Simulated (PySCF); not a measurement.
**C₃H₄FGa: NMR shifts at several levels of theory**

How much do the NMR shifts of C₃H₄FGa (`CC#[C][GaH][F]`) depend on the level of theory, and what does each level cost?

The runs use PySCF 2.14.0, with density-fitted response routines of our own; the level of theory stands in each step. All values are computed, except where a source is named. Atoms count from 0, in the outputs and in this text.

## (1) The starting structure

9 atoms, charge 0, multiplicity 1; geometry from: GFN2-xTB. The atoms were then displaced at random by about 0.01 Å, so the start is not that level's minimum.

Bonds of the start (Å): C0–C1 1.42, C1–C2 1.20, C2–Ga3 2.00, Ga3–F4 1.73, C0–H5 1.12, C0–H6 1.10, C0–H7 1.06, Ga3–H8 1.52.

## (2) Relaxing the molecule at PBE0-D3(BJ)/def2-SVP

Job settings and geometry (Å):

```
{"job": {"xc": "PBE0", "basis": "def2-SVP", "d3": "d3bj", "grid": 1, "shake": 0.01, "kind": "geom"}, "charge": 0, "multiplicity": 1}
C     -2.008460    -0.296170    -0.214690
C     -0.614330    -0.049340    -0.080030
C      0.558740     0.159840     0.027700
Ga     2.527470     0.412810     0.236460
F      3.437850    -0.955830     0.760500
H     -2.416500     0.300930    -1.069100
H     -2.536700     0.045340     0.686060
H     -2.203860    -1.325090    -0.388000
H      3.313600     1.690360     0.007390
```

Run with:

```
OMP_NUM_THREADS=1 python probes_run.py task.json out
```

This one command runs all jobs of the session in turn.

The log of the run:

```text
step   0  E = -2140.49940354  max force = 0.084742
step   1  E = -2140.50524450  max force = 0.015695
step   2  E = -2140.50625677  max force = 0.004611
step   3  E = -2140.50672537  max force = 0.001497
step   4  E = -2140.50681156  max force = 0.001618
step   5  E = -2140.50692645  max force = 0.001701
step   6  E = -2140.50698716  max force = 0.001425
step   7  E = -2140.50700407  max force = 0.000476
step   8  E = -2140.50700689  max force = 0.000142
optimisation converged
```

Run time: 36 s. Hardware: 1 thread of Arm Neoverse V1, shared host; peak memory 0.43 GiB.

Relaxation path:

| step | energy from step 0 (eV) | largest force component (eV/Å) |
| --- | --- | --- |
| 0 | 0.0000 | 4.3576 |
| 1 | -0.1589 | 0.8071 |
| 2 | -0.1865 | 0.2371 |
| 3 | -0.1992 | 0.0770 |
| 4 | -0.2016 | 0.0832 |
| 5 | -0.2047 | 0.0875 |
| 6 | -0.2064 | 0.0733 |
| 7 | -0.2068 | 0.0245 |
| 8 | -0.2069 | 0.0073 |

Distances of close pairs at the start and the end, largest changes first:

| bond | before (Å) | after (Å) | change (Å) |
| --- | --- | --- | --- |
| C2–Ga3 | 1.996 | 1.891 | -0.105 |
| C0–H7 | 1.062 | 1.101 | +0.039 |
| Ga3–H8 | 1.517 | 1.551 | +0.033 |
| Ga3–F4 | 1.725 | 1.756 | +0.031 |
| C0–C1 | 1.422 | 1.450 | +0.028 |
| C1–C2 | 1.196 | 1.222 | +0.025 |
| C0–H5 | 1.119 | 1.101 | -0.018 |
| C0–H6 | 1.099 | 1.101 | +0.003 |

The final coordinates are the input of the step that follows.

| at the end point | value |
| --- | --- |
| point group (found at 0.08 Å tolerance) | C1 |
| rotational constants (GHz, main isotopes) | 12.778, 1.261, 1.156 |
| dipole moment (D) | 3.34 |

## (3) NMR shieldings: PBE0/6-31G*

Job settings and geometry (Å):

```
{"job": {"kind": "nmr", "xc": "PBE0", "basis": "6-31G*", "pop": true}, "charge": 0, "multiplicity": 1}
C     -1.984007    -0.382912    -0.255156
C     -0.576180    -0.080643    -0.081621
C      0.611626     0.165548     0.064383
Ga     2.448860     0.560862     0.277658
F      3.448816    -0.785006     0.800707
H     -2.402500     0.160612    -1.116420
H     -2.557626    -0.091935     0.638773
H     -2.138695    -1.460378    -0.420553
H      3.206483     1.895998     0.059566
```

Method: GIAO PBE0/6-31G* NMR shielding, non-relativistic, gas phase.

The log of the run:

```text
coarse grid: 38144 points
cycle   1  E = -2140.4926232275  dE = -8.407e-02  |g| = 8.691e-01  |ddm| = 3.248e+00
cycle   2  E = -2140.1911786893  dE =  3.014e-01  |g| = 1.609e+00  |ddm| = 2.124e+00
cycle   3  E = -2140.6155855038  dE = -4.244e-01  |g| = 2.065e-01  |ddm| = 1.392e+00
cycle   4  E = -2140.6238845540  dE = -8.299e-03  |g| = 5.581e-02  |ddm| = 2.520e-01
cycle   5  E = -2140.6243021123  dE = -4.176e-04  |g| = 1.658e-02  |ddm| = 5.220e-02
cycle   6  E = -2140.6243529764  dE = -5.086e-05  |g| = 8.648e-03  |ddm| = 1.957e-02
cycle   7  E = -2140.6243709570  dE = -1.798e-05  |g| = 2.260e-03  |ddm| = 7.777e-03
cycle   8  E = -2140.6243720658  dE = -1.109e-06  |g| = 2.293e-04  |ddm| = 1.927e-03
final grid: 80008 points
cycle   9  E = -2140.6243580906  dE = -1.787e-08  |g| = 1.938e-04  |ddm| = 8.980e-04
cycle  10  E = -2140.6243580911  dE = -5.166e-10  |g| = 1.940e-04  |ddm| = 4.677e-04
cycle  11  E = -2140.6243581028  dE = -1.165e-08  |g| = 1.543e-05  |ddm| = 2.345e-04
cycle  12  E = -2140.6243581028  dE = -5.184e-11  |g| = 7.074e-06  |ddm| = 2.171e-05
converged SCF energy = -2140.6243581028

GIAO shielding tensors (ppm)
atom      isotropic    diamagn.    paramagn.     s11        s22        s33       span
  0 C      188.213     253.059     -64.846    179.746    180.029    204.865     25.119
  1 C       92.313     255.570    -163.257     -0.871      6.222    271.589    272.460
  2 C      113.573     247.670    -134.097     33.430     37.455    269.835    236.404
  3 Ga    1634.193    2642.736   -1008.543   1471.733   1571.431   1859.414    387.681
  4 F      268.444     466.921    -198.477     77.723    321.730    405.880    328.157
  5 H       30.314      28.259       2.055     25.862     28.748     36.331     10.468
  6 H       30.310      28.258       2.052     25.959     28.703     36.267     10.308
  7 H       30.278      28.311       1.967     25.732     28.780     36.322     10.590
  8 H       25.882      28.063      -2.181     19.513     19.677     38.455     18.942
```

Wall time 7.3 s (1 thread of Arm Neoverse V1, shared host); peak memory 0.49 GiB.

The references, computed at this level on geometries of the same kind, shield at (ppm): ¹H TMS 31.96, ¹³C TMS 194.1, ¹⁹F CFCl3 198.9, ⁷¹Ga GaH4- 1880. Their shielding less the atom's gives the shift. The references are single molecules in the gas phase, so shifts against H2O, NH3, PH3, H3PO4 or CFCl3 are not on the usual liquid scales and can be off by tens of ppm. Shifts against hydride references such as AlH4− lie on their own scale. Atoms listed in one row are averaged.

| atoms | environment | σ (ppm) | δ (ppm) |
| --- | --- | --- | --- |
| C1 | alkyne carbon | 92.3 | 101.8 |
| C2 | alkyne carbon | 113.6 | 80.6 |
| C0 | propargylic methyl carbon | 188.2 | 5.9 |
| H8 | hydrogen on a Ga bonded to C, F | 25.88 | 6.08 |
| H5, H6, H7 | hydrogen on a propargylic methyl carbon | 30.30 | 1.66 |
| Ga3 | Ga bonded to C, F, H | 1634 | 246 |
| F4 | fluorine bonded to Ga | 268.4 | -69.5 |

Charges from the same density, by scheme (e):

| atoms | Mulliken | IAO | Hirshfeld | ESP fit |
| --- | --- | --- | --- | --- |
| C0 | -0.66 | -0.43 | -0.07 | -0.57 |
| C1 | 0.31 | 0.04 | -0.01 | 0.30 |
| C2 | -0.09 | -0.39 | -0.23 | -0.60 |
| Ga3 | 0.15 | 0.92 | 0.52 | 0.89 |
| F4 | -0.45 | -0.53 | -0.31 | -0.40 |

Mayer bond orders: C0–C1 1.03, C1–C2 2.34, C2–Ga3 1.14, Ga3–F4 0.93.

## (4) NMR shieldings: PBE0/def2-SVP

The job, as its differences from that of step 3:

```diff
@@ -1,2 +1,2 @@
-{"job": {"kind": "nmr", "xc": "PBE0", "basis": "6-31G*", "pop": true}, "charge": 0, "multiplicity": 1}
+{"job": {"kind": "nmr", "xc": "PBE0", "basis": "def2-SVP", "pop": true}, "charge": 0, "multiplicity": 1}
 C     -1.984007    -0.382912    -0.255156
```

With the program's defaults for keys left out, this is: GIAO PBE0/def2-SVP NMR shielding, non-relativistic, gas phase.

The log of the run:

```text
coarse grid: 38144 points
cycle   1  E = -2140.3776974879  dE = -1.390e-01  |g| = 8.387e-01  |ddm| = 3.462e+00
cycle   2  E = -2140.0968105763  dE =  2.809e-01  |g| = 1.546e+00  |ddm| = 2.220e+00
cycle   3  E = -2140.4947781097  dE = -3.980e-01  |g| = 1.909e-01  |ddm| = 1.570e+00
cycle   4  E = -2140.5018036550  dE = -7.026e-03  |g| = 5.310e-02  |ddm| = 2.349e-01
cycle   5  E = -2140.5022088622  dE = -4.052e-04  |g| = 1.499e-02  |ddm| = 5.277e-02
cycle   6  E = -2140.5022506940  dE = -4.183e-05  |g| = 8.263e-03  |ddm| = 1.864e-02
cycle   7  E = -2140.5022674268  dE = -1.673e-05  |g| = 1.841e-03  |ddm| = 7.563e-03
cycle   8  E = -2140.5022681665  dE = -7.397e-07  |g| = 2.420e-04  |ddm| = 1.832e-03
final grid: 80008 points
cycle   9  E = -2140.5022220738  dE = -6.142e-08  |g| = 2.214e-04  |ddm| = 9.597e-04
cycle  10  E = -2140.5022220747  dE = -9.372e-10  |g| = 2.151e-04  |ddm| = 4.661e-04
cycle  11  E = -2140.5022220878  dE = -1.314e-08  |g| = 2.992e-05  |ddm| = 2.343e-04
cycle  12  E = -2140.5022220880  dE = -1.201e-10  |g| = 1.972e-05  |ddm| = 3.991e-05
converged SCF energy = -2140.5022220880

GIAO shielding tensors (ppm)
atom      isotropic    diamagn.    paramagn.     s11        s22        s33       span
  0 C      189.071     249.775     -60.703    180.627    180.993    205.594     24.967
  1 C       88.295     260.185    -171.889     -6.774      0.599    271.062    277.837
  2 C      110.881     260.812    -149.931     30.740     32.751    269.151    238.411
  3 Ga    1587.443    2637.959   -1050.515   1447.485   1501.663   1813.182    365.698
  4 F      287.295     469.272    -181.977    101.127    333.367    427.393    326.267
  5 H       29.610      27.902       1.708     24.850     27.838     36.144     11.294
  6 H       29.604      27.942       1.661     24.929     27.769     36.112     11.183
  7 H       29.576      28.088       1.488     24.739     27.809     36.181     11.442
  8 H       26.106      27.853      -1.747     19.947     20.250     38.121     18.174
```

Wall time 7.5 s (1 thread of Arm Neoverse V1, shared host); peak memory 0.68 GiB.

Key values: δ C1 105.4, C2 82.8, C0 4.7, Ga3 232, H8 5.24, H5 1.75 ppm (means over like atoms).

## (5) NMR shieldings: PBE0/def2-TZVP

The job, as its differences from that of step 4:

```diff
@@ -1,2 +1,2 @@
-{"job": {"kind": "nmr", "xc": "PBE0", "basis": "def2-SVP", "pop": true}, "charge": 0, "multiplicity": 1}
+{"job": {"kind": "nmr", "xc": "PBE0", "basis": "def2-TZVP", "pop": true}, "charge": 0, "multiplicity": 1}
 C     -1.984007    -0.382912    -0.255156
```

With the program's defaults for keys left out, this is: GIAO PBE0/def2-TZVP NMR shielding, non-relativistic, gas phase.

The log of the run:

```text
coarse grid: 38144 points
cycle   1  E = -2140.8543764204  dE = -9.057e-02  |g| = 1.029e+00  |ddm| = 3.292e+00
cycle   2  E = -2140.5443041855  dE =  3.101e-01  |g| = 1.807e+00  |ddm| = 2.679e+00
cycle   3  E = -2140.9911644245  dE = -4.469e-01  |g| = 2.475e-01  |ddm| = 1.763e+00
cycle   4  E = -2141.0006531254  dE = -9.489e-03  |g| = 5.801e-02  |ddm| = 2.921e-01
cycle   5  E = -2141.0010000623  dE = -3.469e-04  |g| = 1.797e-02  |ddm| = 5.331e-02
cycle   6  E = -2141.0010559905  dE = -5.593e-05  |g| = 1.010e-02  |ddm| = 1.785e-02
cycle   7  E = -2141.0010799118  dE = -2.392e-05  |g| = 2.379e-03  |ddm| = 7.387e-03
cycle   8  E = -2141.0010810789  dE = -1.167e-06  |g| = 2.811e-04  |ddm| = 2.866e-03
final grid: 80008 points
cycle   9  E = -2141.0011259761  dE = -1.866e-07  |g| = 2.614e-04  |ddm| = 4.798e-03
cycle  10  E = -2141.0011259732  dE =  2.846e-09  |g| = 2.821e-04  |ddm| = 7.057e-04
cycle  11  E = -2141.0011259927  dE = -1.943e-08  |g| = 7.662e-05  |ddm| = 2.810e-04
cycle  12  E = -2141.0011259939  dE = -1.286e-09  |g| = 2.046e-05  |ddm| = 7.286e-05
cycle  13  E = -2141.0011259941  dE = -1.046e-10  |g| = 6.170e-06  |ddm| = 1.874e-05
converged SCF energy = -2141.0011259941

GIAO shielding tensors (ppm)
atom      isotropic    diamagn.    paramagn.     s11        s22        s33       span
  0 C      181.410     238.949     -57.538    172.186    172.605    199.439     27.253
  1 C       74.046     269.054    -195.008    -28.703    -19.872    270.714    299.417
  2 C       99.045     250.775    -151.729     13.750     14.578    268.808    255.058
  3 Ga    1481.393    2641.714   -1160.322   1334.120   1363.798   1746.260    412.140
  4 F      302.399     460.920    -158.521    131.846    340.994    434.358    302.512
  5 H       29.576      28.034       1.542     24.852     27.894     35.981     11.130
  6 H       29.567      27.976       1.592     24.927     27.839     35.935     11.007
  7 H       29.553      28.013       1.540     24.751     27.907     36.000     11.250
  8 H       26.118      26.855      -0.737     19.942     20.544     37.867     17.925
```

It took 18 s on 1 thread of Arm Neoverse V1, shared host; peak memory 0.91 GiB.

In short: δ C1 112.6, C2 87.6, C0 5.2, Ga3 264, H8 5.36, H5 1.92 ppm (means over like atoms).

(Part 1 of 2 ends here.)
